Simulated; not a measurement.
# AuI3 (ReO3 type): one cell, many starting occupations (series 2), part 2 of 2

Aim: start the open shells of AuI3 (ReO3 type) from different occupation matrices at one fixed cell, and see in which states the SCF ends. Cell and atoms stay fixed. The cell was built by placing the elements on the sites of a structure type; the runs don't test whether it is the stable form.

DFT r²SCAN+U (U_eff = 4 eV on Au d), plane waves, PAW, no spin–orbit coupling unless a run says so. The steps go on from the part before.

### 5 Random orbitals: fully mixed, one electron fewer

File input.yaml:

```yaml
crystal:
  lattice:
    - [6.14039853, 0.0, 0.0]
    - [0.0, 6.14039853, 0.0]
    - [0.0, 0.0, 6.14039853]
  atoms:
    - { symbol: Au, position: [0.0, 0.0, 0.0], spin: 3.0 }
    - { symbol: I, position: [0.5, 0.0, 0.0] }
    - { symbol: I, position: [0.0, 0.0, 0.5] }
    - { symbol: I, position: [0.0, 0.5, 0.0] }
basis:
  ecutwfc: 500
  ecutrho_ratio: 4
kpoints:
  mp_grid: { grid: [3, 3, 3] }
hamiltonian:
  xc: r2scan
  hubbard:
    sites:
      - { site: 0, l: d, u_eff: 4.0, starting_ns: [{ spin: up, occupation_matrix: s0up }, { spin: down, occupation_matrix: s0down }] }
    occupation_matrices:
      s0up:
        matrix:
          - [0.97, 0.0, 0.0, 0.0, 0.0]
          - [0.0, 0.97, 0.0, 0.0, 0.0]
          - [0.0, 0.0, 0.97, 0.0, 0.0]
          - [0.0, 0.0, 0.0, 0.97, 0.0]
          - [0.0, 0.0, 0.0, 0.0, 0.97]
      s0down:
        matrix:
          - [0.80555, 0.32842, -5.0e-05, 0.07619, -0.12457]
          - [0.32842, 0.19758, -0.03578, -0.15598, -0.06078]
          - [-5.0e-05, -0.03578, 0.05176, 0.1668, 0.00773]
          - [0.07619, -0.15598, 0.1668, 0.90348, 0.02849]
          - [-0.12457, -0.06078, 0.00773, 0.02849, 0.04163]
    ns_hold: { iters: 5 }
scf:
  occupations: { method: gaussian, width: 0.05 }
  lower_state_search: "off"
  max_iter: 150
output:
  forces: true
  stress: true
  eigenvalues: true
  populations: true
  hubbard: { sites: [{ site: 0, l: d }] }
magnetization:
  spin_polarized: true
```

The typed matrices put 0.97 on the chosen orbitals and 0.02 on the others, and are held for 5 cycles.

Launch:

```
$ dft run input.yaml --threads 4 --pin off --max-ram 6144MiB --backend cpu --events-out ev --progress --plain --runs-dir out
```

The log of the run, cut to the lines that bear on the results:

```text
Warning: crystal.symmetry: narrowed to the stabiliser of the occupation matrices — unitary ops 48 → 2; lowered by the specified shell (site 0, l: d); largest admitted image defect 4.4e-16, smallest excluded 2.6e-1 — at a splitting's scale: the group the occupation matrices' own texture admits
Warning: RAYON_NUM_THREADS=4 ignored (pool sized by the plan → 4); use --threads N
Au: projections on atomic orbitals take those of the free atom [Kr 4d10 4f14] 5s2 5p6 5d10 6s1, of charge +0.00 (hamiltonian.pseudopotentials.projection_atoms); the dataset's partial waves leave at most 9.9e-5 of an orbital's norm unspanned inside its sphere
I: projections on atomic orbitals take those of the free atom [Kr] 4d10 5s2 5p5, of charge +0.00 (hamiltonian.pseudopotentials.projection_atoms); the dataset's partial waves leave at most 9.4e-6 of an orbital's norm unspanned inside its sphere
[...]
Pseudopotentials: kind: paw
Pseudopotential: Au, paw, valence charge 19, recommended cutoff 500 eV (meta_gga), Au.paw
Pseudopotential: I, paw, valence charge 17, recommended cutoff 500 eV (meta_gga), I.paw
Functional definition: r2SCAN
[...]
Crystal: 4 atoms, lattice volume = 231.521 Å³
Basis set: ecut = 500 eV, 5887 PW (Γ), exchange–correlation on 180×180×180 points (64 copies of the dense FFT grid, shifted against one another)
[...]
WARN: the starting moments were not kept: the SCF closed with an absolute magnetisation of 7.0e-5 μB, where they sum to 3 μB in size (1 site). That is at most 0.1 of that sum. Measured as dr2_m measures the in/out step, that magnetisation stands 2.6e-10 eV from none, at or under the [...]
WARN: hamiltonian.hubbard: on 1 of 2 specified blocks the occupation matrix of this SCF's result fails the test of the specified filling. At site 0 ↓ (sites count from 0 in the list of atoms of the cell that this SCF solves) the least filled combination of the orbitals specified full has [...]
  atom   2  I      0.00000000     0.00000000     0.00000000
  atom   3  I      0.00000000     0.00000000     0.00000000
  atom   4  I      0.00000000     0.00000000     0.00000000
[...]
--- Stress (GPa, compression-positive) ---
       -3.672848      -0.000000       0.000000
       -0.000000      -3.672843      -0.000000
        0.000000      -0.000000      -3.672848
  P = ⅓ Tr σ = -3.6728 GPa (-36.728 kbar)
--- Band table (eV; the first three rows and the last of 28) ---
[...]
Occupation matrices written to <dir>
--- Löwdin populations: 4 sites ---
  site symbol       q [e]    m [muB]
     0     Au     18.5791     0.0000
     1      I     17.0962    -0.0000
     2      I     17.0962    -0.0000
     3      I     17.0962    -0.0000
  spilling = 0.001890 (of n_electrons = 70.000000)
--- Occupation matrices: 1 shell (run DFT+U table (all-electron-ortho-atomic); ε = 4.15e-4) ---
  Au0 d_5D: site group Oh (m-3m)
  Au0 d_5D up     Tr n = 4.8683  λ = 0.936 0.936 0.999 0.999 0.999  [2× z2 0.50 (Eg 1.00) Eg(1.00) | 3× xz 0.33 (T2g 1.00) T2g(1.00)]
  Au0 d_5D dn     Tr n = 4.8683  λ = 0.936 0.936 0.999 0.999 0.999  [2× z2 0.50 (Eg 1.00) Eg(1.00) | 3× xz 0.33 (T2g 1.00) T2g(1.00)]
  specified occupation → Au0 d_5D up: matrix, ‖Δ‖_F = 0.0699, Tr Δ = -0.0183, displaced = 0.0778, d_λ = 0.0699; orbital distance = 0.0000
  specified occupation → Au0 d_5D dn: matrix, ‖Δ‖_F = 1.6877, Tr Δ = -2.8683, displaced = 1.4882, d_λ = 1.6239; orbital distance = 1.7347
  Tr n, λ and their labels are of the run-group-symmetrised matrices; stabiliser: 96 of 96 elements of G0×{1,Θ} (closed), max defect 4.0e-6 at τ = 8.8e-5
```

Run time: 64 s. Hardware: 4 threads of Arm Neoverse N1, shared host; peak memory 1.2 GiB.

End state: no gap, pressure -3.7 GPa, no moment over 0.05 μB in any sphere, largest force component 0.00 eV/Å, 2 symmetry operations imposed. The program reports that the typed filling wasn't kept.

The shells' filling, with natural orbitals sorted by occupation:

| shell | channel | electrons | over 0.8 | 0.2 to 0.8 | under 0.2 |
| --- | --- | --- | --- | --- | --- |
| Au 5d (atom 1) | up | 4.87 | 5 | 0 | 0 |
| Au 5d (atom 1) | down | 4.87 | 5 | 0 | 0 |

### 6 Random orbitals: drawn by pairs, second filling

Edit input.yaml of step 5 so:

```diff
@@ -6,3 +6,3 @@
   atoms:
-    - { symbol: Au, position: [0.0, 0.0, 0.0], spin: 3.0 }
+    - { symbol: Au, position: [0.0, 0.0, 0.0], spin: 0.3 }
     - { symbol: I, position: [0.5, 0.0, 0.0] }
@@ -24,4 +24,4 @@
           - [0.97, 0.0, 0.0, 0.0, 0.0]
-          - [0.0, 0.97, 0.0, 0.0, 0.0]
-          - [0.0, 0.0, 0.97, 0.0, 0.0]
+          - [0.0, 0.73413, 0.41042, 0.0, 0.0]
+          - [0.0, 0.41042, 0.25587, 0.0, 0.0]
           - [0.0, 0.0, 0.0, 0.97, 0.0]
@@ -30,8 +30,8 @@
         matrix:
-          - [0.80555, 0.32842, -5.0e-05, 0.07619, -0.12457]
-          - [0.32842, 0.19758, -0.03578, -0.15598, -0.06078]
-          - [-5.0e-05, -0.03578, 0.05176, 0.1668, 0.00773]
-          - [0.07619, -0.15598, 0.1668, 0.90348, 0.02849]
-          - [-0.12457, -0.06078, 0.00773, 0.02849, 0.04163]
-    ns_hold: { iters: 5 }
+          - [0.25587, 0.0, 0.0, 0.41042, 0.0]
+          - [0.0, 0.97, 0.0, 0.0, 0.0]
+          - [0.0, 0.0, 0.97, 0.0, 0.0]
+          - [0.41042, 0.0, 0.0, 0.73413, 0.0]
+          - [0.0, 0.0, 0.0, 0.0, 0.97]
+    ns_hold: until_converged
 scf:
```

The typed matrices put 0.97 on the chosen orbitals and 0.02 on the others, and are held until the SCF converges, then released.

Launch:

```
$ dft run input.yaml --threads 4 --pin off --max-ram 6144MiB --backend cpu --events-out ev --progress --plain --runs-dir out
```

The log of the run, cut to the lines that bear on the results:

```text
Warning: crystal.symmetry: narrowed to the stabiliser of the occupation matrices — unitary ops 48 → 4; lowered by the specified shell (site 0, l: d); largest admitted image defect 4.4e-16, smallest excluded 7.1e-1 — at a splitting's scale: the group the occupation matrices' own texture admits
Warning: RAYON_NUM_THREADS=4 ignored (pool sized by the plan → 4); use --threads N
Au: projections on atomic orbitals take those of the free atom [Kr 4d10 4f14] 5s2 5p6 5d10 6s1, of charge +0.00 (hamiltonian.pseudopotentials.projection_atoms); the dataset's partial waves leave at most 9.9e-5 of an orbital's norm unspanned inside its sphere
I: projections on atomic orbitals take those of the free atom [Kr] 4d10 5s2 5p5, of charge +0.00 (hamiltonian.pseudopotentials.projection_atoms); the dataset's partial waves leave at most 9.4e-6 of an orbital's norm unspanned inside its sphere
[...]
[... 4 set-up lines as earlier in the session ...]
[...]
Crystal: 4 atoms, lattice volume = 231.521 Å³
Basis set: ecut = 500 eV, 5887 PW (Γ), exchange–correlation on 180×180×180 points (64 copies of the dense FFT grid, shifted against one another)
[...]
WARN: the starting moments were not kept: the SCF closed with an absolute magnetisation of 2.5e-5 μB, where they sum to 0.3 μB in size (1 site). That is at most 0.1 of that sum. Measured as dr2_m measures the in/out step, that magnetisation stands 3.0e-11 eV from none, at or under the [...]
WARN: hamiltonian.hubbard: on 2 of 2 specified blocks the occupation matrix of this SCF's result fails the test of the specified filling. At site 0 ↑ (sites count from 0 in the list of atoms of the cell that this SCF solves) the least filled combination of the orbitals specified full has [...]
  atom   2  I      0.00000000     0.00000000     0.00000000
  atom   3  I      0.00000000     0.00000000     0.00000000
  atom   4  I      0.00000000     0.00000000     0.00000000
[...]
--- Stress (GPa, compression-positive) ---
       -3.672855       0.000002       0.000000
        0.000002      -3.672855       0.000000
        0.000000       0.000000      -3.672859
  P = ⅓ Tr σ = -3.6729 GPa (-36.729 kbar)
--- Band table (eV; the first three rows and the last of 20) ---
[...]
Occupation matrices written to <dir>
--- Löwdin populations: 4 sites ---
  site symbol       q [e]    m [muB]
     0     Au     18.5791     0.0000
     1      I     17.0962    -0.0000
     2      I     17.0962    -0.0000
     3      I     17.0962    -0.0000
  spilling = 0.001890 (of n_electrons = 70.000000)
--- Occupation matrices: 1 shell (run DFT+U table (all-electron-ortho-atomic); ε = 7.59e-4) ---
  Au0 d_5D: site group Oh (m-3m)
  Au0 d_5D up     Tr n = 4.8683  λ = 0.936 0.936 0.999 0.999 0.999  [2× z2 0.50 (Eg 1.00) Eg(1.00) | 3× xz 0.33 (T2g 1.00) T2g(1.00)]
  Au0 d_5D dn     Tr n = 4.8683  λ = 0.936 0.936 0.999 0.999 0.999  [2× z2 0.50 (Eg 1.00) Eg(1.00) | 3× xz 0.33 (T2g 1.00) T2g(1.00)]
  specified occupation → Au0 d_5D up: matrix, ‖Δ‖_F = 0.9811, Tr Δ = -0.9683, displaced = 0.5528, d_λ = 0.9177; orbital distance = 1.2247
  specified occupation → Au0 d_5D dn: matrix, ‖Δ‖_F = 0.9177, Tr Δ = -0.9683, displaced = 0.5185, d_λ = 0.9177; orbital distance = 0.7071
  Tr n, λ and their labels are of the run-group-symmetrised matrices; stabiliser: 96 of 96 elements of G0×{1,Θ} (closed), max defect 2.3e-6 at τ = 1.6e-4
```

It took 61 s on 4 threads of Arm Neoverse N1, shared host; peak memory 1.1 GiB.

It ends with no gap, pressure -3.7 GPa, no moment over 0.05 μB in any sphere, largest force component 0.00 eV/Å, 4 symmetry operations imposed. The program reports that the typed filling wasn't kept.

The shells' filling, with natural orbitals sorted by occupation:

| shell | channel | electrons | over 0.8 | 0.2 to 0.8 | under 0.2 |
| --- | --- | --- | --- | --- | --- |
| Au 5d (atom 1) | up | 4.87 | 5 | 0 | 0 |
| Au 5d (atom 1) | down | 4.87 | 5 | 0 | 0 |

### 7 The states in order of energy

This closing draws on all 2 parts.

Energies count from the lowest free state and have the smearing extrapolated to zero.

| start | energy (meV/atom) | gap (eV) | pressure (GPa) | largest moment (μB) | SCF cycles | time |
| --- | --- | --- | --- | --- | --- | --- |
| random orbitals: single harmonics, first filling (earlier series) | 0.0 | metal | -3.7 | 0.00 | 32 | 38 s |
| random orbitals: single harmonics, first filling | 0.0 | metal | -3.7 | 0.00 | 32 | 34 s |
| random orbitals: drawn by pairs, second filling | 0.0 | metal | -3.7 | 0.00 | 31 | 61 s |
| random orbitals: fully mixed, first filling | 0.0 | metal | -3.7 | 0.00 | 32 | 87 s |
| random orbitals: fully mixed, one electron fewer | 0.0 | metal | -3.7 | 0.00 | 24 | 64 s |
| random orbitals: single harmonics, second filling | 0.0 | metal | -3.7 | 0.00 | 24 | 30 s |

The 6 free runs end within about 1 meV/atom of each other. The lowest state found need not be the ground state, and the geometry wasn't relaxed for any of them. Spin–orbit coupling is left out.
